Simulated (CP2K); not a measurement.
# C3H7GeO (SMILES [CH2]/C=C\[O][GeH3]) at PM6

What is the vertical doublet–quartet gap of C3H7GeO at PM6? Input form: an ASE script.

The results are computed with CP2K 2026.2.

2 further runs of the same task are left out: 2 set aside as unsound or not needed.

## Step 1: The system as given

C3H7GeO: 12 atoms, total charge 0, spin state doublet. SMILES: `[CH2]/C=C\[O][GeH3]`. The shape comes from GFN2-xTB, which is rough for such elements, and wasn't checked as a minimum. This is one conformer, not always the lowest.

Bond lengths: C1–C2 1.366 Å, C2–C3 1.384 Å, C3–O4 1.355 Å, O4–Ge5 1.757 Å, C1–H6 1.075 Å, C1–H7 1.074 Å, C2–H8 1.082 Å, C3–H9 1.082 Å, Ge5–H10 1.504 Å, Ge5–H11 1.486 Å, Ge5–H12 1.504 Å. Some angles: C1–C2–C3 125.2°, C2–C3–O4 121.1°, C3–O4–Ge5 128.3°, C1–C2–H8 119.2°, C3–C2–H8 115.6°, C2–C1–H6 120.7°, C2–C1–H7 121.4°, C2–C3–H9 120.8°, O4–C3–H9 118.2°, O4–Ge5–H10 109.3°.

## Step 2: Energy and forces at PM6

calc.py reads:

```python
import numpy as np
from ase import Atoms
from ase.calculators.cp2k import CP2K

atoms = Atoms(['C', 'C', 'C', 'O', 'Ge', 'H', 'H', 'H', 'H', 'H', 'H', 'H'],
              positions=[(-0.462310, 1.825530, 1.410670),
                         (-1.242040, 0.887950, 0.794770),
                         (-0.775360, -0.127180, -0.021260),
                         (0.547160, -0.262890, -0.281130),
                         (1.345890, -1.491320, -1.251530),
                         (0.605180, 1.820120, 1.285190),
                         (-0.891520, 2.588680, 2.032220),
                         (-2.314410, 0.915970, 0.939150),
                         (-1.459640, -0.833020, -0.473580),
                         (0.804560, -1.445160, -2.653840),
                         (2.754280, -1.032610, -1.128720),
                         (1.088200, -2.846080, -0.651940)])
atoms.set_cell([21.1, 21.4, 20.7])
atoms.center()
cp2k_input = """
&FORCE_EVAL
    METHOD QS
    &DFT
        CHARGE 0
        MULTIPLICITY 2
        SPIN_POLARIZED T
        &QS
            METHOD PM6
            EPS_DEFAULT 1.0E-10
            &SE
                &COULOMB
                    CUTOFF [angstrom] 50
                    RC_RANGE [angstrom] 0
                &END COULOMB
                &EXCHANGE
                    CUTOFF [angstrom] 50
                    RC_RANGE [angstrom] 0
                &END EXCHANGE
            &END SE
        &END QS
        &POISSON
            PERIODIC NONE
            POISSON_SOLVER ANALYTIC
        &END POISSON
        &SCF
            SCF_GUESS ATOMIC
            EPS_SCF 1.0E-07
            MAX_SCF 40
            &OT ON
                MINIMIZER CG
                PRECONDITIONER FULL_ALL
            &END OT
            &OUTER_SCF
                EPS_SCF 1.0E-07
                MAX_SCF 10
            &END OUTER_SCF
        &END SCF
        &PRINT
            &MOMENTS
                PERIODIC F
                REFERENCE COM
                MAX_MOMENT 1
            &END MOMENTS
            &MO_CUBES
                NLUMO 3
                NHOMO -1
                WRITE_CUBE F
            &END MO_CUBES
            &HIRSHFELD OFF
            &END HIRSHFELD
        &END PRINT
    &END DFT
    &SUBSYS
    &END SUBSYS
&END FORCE_EVAL
"""
calc = CP2K(command="cp2k.psmp -s", label="run", inp=cp2k_input, basis_set=None, basis_set_file=None, potential_file=None, pseudo_potential=None, xc=None, cutoff=None, max_scf=None, charge=None, uks=False,
            force_eval_method=None, print_level="LOW", poisson_solver=None, stress_tensor=False)
atoms.calc = calc
print("E / eV:", round(atoms.get_potential_energy(), 6))
forces = atoms.get_forces()
print(np.array2string(forces, precision=5, suppress_small=True))
print("largest force / (eV/A): %.4f" % np.linalg.norm(forces, axis=1).max())
```

Launch:

```sh
$ OMP_NUM_THREADS=1 python calc.py
```

Log:

```text
E / eV: -832.429469
[[ 0.1571   0.26305  0.17724]
 [-0.086    0.44908  0.35366]
 [ 0.89408 -1.08344 -0.92422]
 [-1.72683  1.41635  1.23243]
 [ 0.50056 -1.39151 -1.05027]
 [ 0.11689  0.11762  0.07421]
 [ 0.137    0.07664  0.04341]
 [-0.40319  0.01845  0.05702]
 [ 0.1585  -0.12968 -0.11342]
 [-0.19073  0.19009 -0.26348]
 [ 0.55934  0.27334  0.11117]
 [-0.11671 -0.19997  0.30223]]
largest force / (eV/A): 2.5509
```

run.out (excerpt; [...] marks lines left out):

```text
CP2K| version string:                                       CP2K version 2026.2
[...]
 GLOBAL| Method name                                                        CP2K
[...]
 GLOBAL| Run type                                                   ENERGY_FORCE
[...]
 *** WARNING in qs_kind_types.F:2264 :: Information provided in the input ***
 *** file regarding BASIS for KIND <C> will be ignored!                   ***
 *** WARNING in qs_kind_types.F:2264 :: Information provided in the input ***
 *** file regarding BASIS for KIND <O> will be ignored!                   ***
 *** WARNING in qs_kind_types.F:2264 :: Information provided in the input ***
 *** file regarding BASIS for KIND <Ge> will be ignored!                  ***
 *** WARNING in qs_kind_types.F:2264 :: Information provided in the input ***
 *** file regarding BASIS for KIND <H> will be ignored!                   ***
[...]
                             - Atoms:                                         12
[...]
                             - Spherical basis functions:                     27
[...]
 Number of electrons:                                                         15
[...]
     1 OT CG       0.15E+00    0.0     0.17735527       -24.4922838763 -2.45E+01
[...]
    11 OT CG       0.98E+00    0.0     0.00000009       -30.5912214154 -2.38E-11
  *** SCF run converged in    11 steps ***
  Core-core repulsion energy [eV]:                           2025.48133298581070
  Core Hamiltonian energy [eV]:                             -1339.15176270682241
  Two-electron integral energy [eV]:                        -3037.51807770705955
  Electronic energy [eV]:                                   -2857.91080156035241
  Total energy [eV]:                                         -832.42946857454160
  Atomic reference energy [eV]:                               832.64404072121533
  Heat of formation [kcal/mol]:                                 4.94815164380542
[...]
 SE_DIPOLE| Moment [Debye]         -0.50099647       2.41769915       1.79362932
 SE_DIPOLE| Derivative [a.u.]       0.00000000       0.00000000       0.00000000
 *** WARNING in qs_scf_post_se.F:140 :: Printing of MO cube files not ***
 *** implemented for Semi-Empirical method.                           ***
 ENERGY| Total FORCE_EVAL ( QS ) energy [hartree]            -30.591221415373695
[...]
```

Wall time 3.3 s (1 thread of Arm Neoverse N1, shared host); peak memory 0.14 GiB.

## Step 3: The quartet at the same level

calc.py reads:

```python
import numpy as np
from ase import Atoms
from ase.calculators.cp2k import CP2K

atoms = Atoms(['C', 'C', 'C', 'O', 'Ge', 'H', 'H', 'H', 'H', 'H', 'H', 'H'],
              positions=[(-0.462310, 1.825530, 1.410670),
                         (-1.242040, 0.887950, 0.794770),
                         (-0.775360, -0.127180, -0.021260),
                         (0.547160, -0.262890, -0.281130),
                         (1.345890, -1.491320, -1.251530),
                         (0.605180, 1.820120, 1.285190),
                         (-0.891520, 2.588680, 2.032220),
                         (-2.314410, 0.915970, 0.939150),
                         (-1.459640, -0.833020, -0.473580),
                         (0.804560, -1.445160, -2.653840),
                         (2.754280, -1.032610, -1.128720),
                         (1.088200, -2.846080, -0.651940)])
atoms.set_cell([21.1, 21.4, 20.7])
atoms.center()
inp = """
&FORCE_EVAL
 METHOD Quickstep
 &DFT
  MULTIPLICITY 4
  LSD T
  ! Quickstep
  &QS
   METHOD PM6
   EPS_DEFAULT 1.0E-10
   &SE
    &COULOMB
     CUTOFF [angstrom] 50
     RC_RANGE [angstrom] 0
    &END COULOMB
    &EXCHANGE
     CUTOFF [angstrom] 50
     RC_RANGE [angstrom] 0
    &END EXCHANGE
   &END SE
  &END QS
  &POISSON
   PERIODIC NONE
   POISSON_SOLVER ANALYTIC
  &END POISSON
  ! self-consistent field
  &SCF
   SCF_GUESS ATOMIC
   EPS_SCF 1.0E-07
   MAX_SCF 100
   ADDED_MOS 8
   &DIAGONALIZATION
    ALGORITHM STANDARD
   &END DIAGONALIZATION
   &MIXING
    METHOD DIRECT_P_MIXING
    ALPHA 0.4
   &END MIXING
  &END SCF
  &PRINT
   &MOMENTS
    PERIODIC F
    REFERENCE COM
    MAX_MOMENT 1
   &END MOMENTS
   &MO ON
    ENERGIES T
    OCCUPATION_NUMBERS T
    NDIGITS 6
    &EACH
     QS_SCF 0
    &END EACH
    ADD_LAST NUMERIC
   &END MO
   &HIRSHFELD OFF
   &END HIRSHFELD
  &END PRINT
 &END DFT
 &SUBSYS
 &END SUBSYS
&END FORCE_EVAL
"""
calc = CP2K(command="cp2k.psmp -s", label="qs", inp=inp, basis_set=None, basis_set_file=None, potential_file=None, pseudo_potential=None, xc=None, cutoff=None, max_scf=None, charge=None, uks=False,
            force_eval_method=None, print_level="LOW", poisson_solver=None, stress_tensor=False)
atoms.calc = calc
print("E / eV:", round(atoms.get_potential_energy(), 6))
forces = atoms.get_forces()
print(np.array2string(forces, precision=5, suppress_small=True))
print("largest force / (eV/A): %.4f" % np.linalg.norm(forces, axis=1).max())
```

Launch:

```sh
$ OMP_NUM_THREADS=1 python calc.py
```

Log:

```text
E / eV: -829.141171
[[ 2.7421   3.32807  2.19143]
 [-2.46634 -3.53536 -2.38082]
 [ 0.91346 -0.18858 -0.30288]
 [-3.16643  3.29414  2.7795 ]
 [ 1.83102 -3.10024 -2.44266]
 [ 0.24262  0.13645  0.07633]
 [ 0.11764  0.15552  0.09949]
 [-0.58699  0.10147  0.1536 ]
 [-0.0807  -0.15229 -0.08716]
 [-0.16435  0.09095 -0.37299]
 [ 0.70183  0.20232  0.04266]
 [-0.08386 -0.33244  0.2435 ]]
largest force / (eV/A): 5.3482
```

qs.out (excerpt; [...] marks lines left out):

```text
CP2K| version string:                                       CP2K version 2026.2
[...]
 GLOBAL| Method name                                                        CP2K
[...]
 GLOBAL| Run type                                                   ENERGY_FORCE
[...]
 *** WARNING in qs_kind_types.F:2264 :: Information provided in the input ***
 *** file regarding BASIS for KIND <C> will be ignored!                   ***
 *** WARNING in qs_kind_types.F:2264 :: Information provided in the input ***
 *** file regarding BASIS for KIND <O> will be ignored!                   ***
 *** WARNING in qs_kind_types.F:2264 :: Information provided in the input ***
 *** file regarding BASIS for KIND <Ge> will be ignored!                  ***
 *** WARNING in qs_kind_types.F:2264 :: Information provided in the input ***
 *** file regarding BASIS for KIND <H> will be ignored!                   ***
[...]
                             - Atoms:                                         12
[...]
                             - Spherical basis functions:                     27
[...]
 Number of electrons:                                                         16
[...]
     1 P_Mix/Diag. 0.40E+00    0.0     0.40878985       -23.0702969724 -2.31E+01
[...]
    41 DIIS/Diag.  0.55E-07    0.0     0.00000009       -30.4703786883 -1.99E-13
  *** SCF run converged in    41 steps ***
  Core-core repulsion energy [eV]:                           2025.48133298581070
  Core Hamiltonian energy [eV]:                             -1320.05823688863279
  Two-electron integral energy [eV]:                        -3069.12853367899197
  Electronic energy [eV]:                                   -2854.62250372812878
  Total energy [eV]:                                         -829.14117074231785
  Atomic reference energy [eV]:                               832.64404072121533
  Heat of formation [kcal/mol]:                                80.77810709732253
[...]
 SE_DIPOLE| Moment [Debye]          2.84596670      -1.45387507      -1.42439854
 SE_DIPOLE| Derivative [a.u.]       0.00000000       0.00000000       0.00000000
 ENERGY| Total FORCE_EVAL ( QS ) energy [hartree]            -30.470378688313026
[...]
```

Run time: 1.6 s. Hardware: 1 thread of Arm Neoverse N1, shared host; peak memory 0.14 GiB.

## Step 4: What came out

At PM6:

```
                                        quantity          value
                           doublet: total energy   -30.59122 Eh
                          doublet: dipole moment         3.05 D
                      doublet: heat of formation   4.9 kcal/mol
                           quartet: total energy   -30.47038 Eh
                          quartet: dipole moment         3.50 D
     quartet: HOMO energy (highest over α and β)       -6.88 eV
      quartet: LUMO energy (lowest over α and β)       -3.11 eV
                      quartet: heat of formation  80.8 kcal/mol
vertical energy of the quartet above the doublet       3.288 eV
```

**Reading.** At this shape the quartet lies 3.29 eV (317 kJ/mol) above the doublet.
